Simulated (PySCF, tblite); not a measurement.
**C₇H₉BrO: geometry, infrared bands and NMR shifts**

Aim: predict the infrared bands and NMR shifts of C₇H₉BrO (`C=C[C@@H]1C[C@]1(C)C(=O)Br`).

Computed with tblite 0.8.0 and PySCF 2.14.0, with density-fitted response routines of our own, on a single molecule in the gas phase. Atoms are numbered from 0 throughout.

## Step 1: The starting structure

18 atoms, charge 0, multiplicity 1; geometry from: force field or distance geometry start.

Bonds of the start (Å): C0–C1 1.35, C1–C2 1.46, C2–C3 1.52, C3–C4 1.54, C4–C5 1.51, C4–C6 1.50, C6–O7 1.22, C6–Br8 1.91, C4–C2 1.54, C0–H9 1.09, C0–H10 1.08, C1–H11 1.08, C2–H12 1.08, C3–H13 1.08, C3–H14 1.08, C5–H15 1.09, C5–H16 1.09, C5–H17 1.10.

## Step 2: Geometry optimisation with GFN2-xTB

The job: settings as JSON, then the geometry in Å.

```
{"job": {"kind": "relax", "xc": "GFN2-xTB", "basis": "xTB"}, "charge": 0, "multiplicity": 1}
C      2.502900     0.625700     0.768300
C      1.688800     0.520000    -0.307900
C      0.627900    -0.473700    -0.448700
C     -0.405500    -0.242000    -1.537400
C     -0.819500    -0.135300    -0.060300
C     -1.670100    -1.261900     0.473100
C     -1.149100     1.239300     0.435800
O     -1.672500     2.093100    -0.256200
Br    -0.804800     1.679700     2.264700
H      2.386700    -0.026500     1.633600
H      3.270500     1.382100     0.800400
H      1.858900     1.197800    -1.127200
H      0.943400    -1.495300    -0.299800
H     -0.362900     0.657400    -2.126700
H     -0.740000    -1.102700    -2.096000
H     -1.436500    -2.217300     0.008000
H     -2.725700    -1.047600     0.313400
H     -1.501300    -1.386600     1.551200
```

Launch:

```console
OMP_NUM_THREADS=1 python probes_run.py task.json out
```

This one command runs all jobs of the session in turn.

**Question.** This job is followed by: GFN2-xTB harmonic vibrations, gas phase; GIAO PBE0/pcSseg-1 NMR shielding, non-relativistic, gas phase. Predict these results of the whole session: strongest single infrared mode (GFN2-xTB); zero-point energy (GFN2-xTB); 13C shifts against TMS (PBE0/pcSseg-1); 1H shifts against TMS (PBE0/pcSseg-1, means over atoms taken as alike); 17O shifts against H2O (PBE0/pcSseg-1); 79Br shifts against HBr (PBE0/pcSseg-1).

As calculated:

```
                                                              quantity                                            value
                             strongest single infrared mode (GFN2-xTB)                            1813 cm⁻¹, 351 km/mol
                                          zero-point energy (GFN2-xTB)                                    87.7 kcal/mol
                                13C shifts against TMS (PBE0/pcSseg-1)  194.3, 143.0, 125.1, 44.6, 38.3, 31.8, 26.7 ppm
1H shifts against TMS (PBE0/pcSseg-1, means over atoms taken as alike)     6.17, 5.65, 5.51, 1.97, 1.71, 1.71, 1.32 ppm
                                17O shifts against H2O (PBE0/pcSseg-1)                                        594.2 ppm
                               79Br shifts against HBr (PBE0/pcSseg-1)                                         1058 ppm
```

Relaxing lowered the energy by 0.406 eV in 98 steps; the close pair that moved most is C6–Br8, from 1.912 to 1.983 Å. No mode is imaginary among the 48: a minimum at this level. The strongest single mode, at 1813 cm⁻¹, moves mainly C6 and O7. GFN2-xTB is a fitted tight-binding method: band positions and strengths are rough. Its intensities can rank the bands wrongly. C6 stands next to heavy halogen, whose spin-orbit shielding this run leaves out, so the computed shift lies too far downfield, most of all for carbon beside Br or I. H11 (hydrogen on an alkene CH) lies farthest downfield among hydrogen, at 6.17 ppm; a vinylic proton, deshielded by the sp2 carbon and the C=C anisotropy. At PBE0/pcSseg-1: The widest tensor belongs to Br8: span 2107 ppm, with a paramagnetic part of -1560 ppm. Spin-orbit coupling is left out, which matters for shieldings and couplings at and beside the heavy atoms.

Wall time with 18 atoms in the input: PBE0/pcSseg-1 NMR shielding in PySCF, 81 s, on one thread of Arm Neoverse N1. Time covers all that its run computed. The hosts were shared with other jobs, which can slow a run.
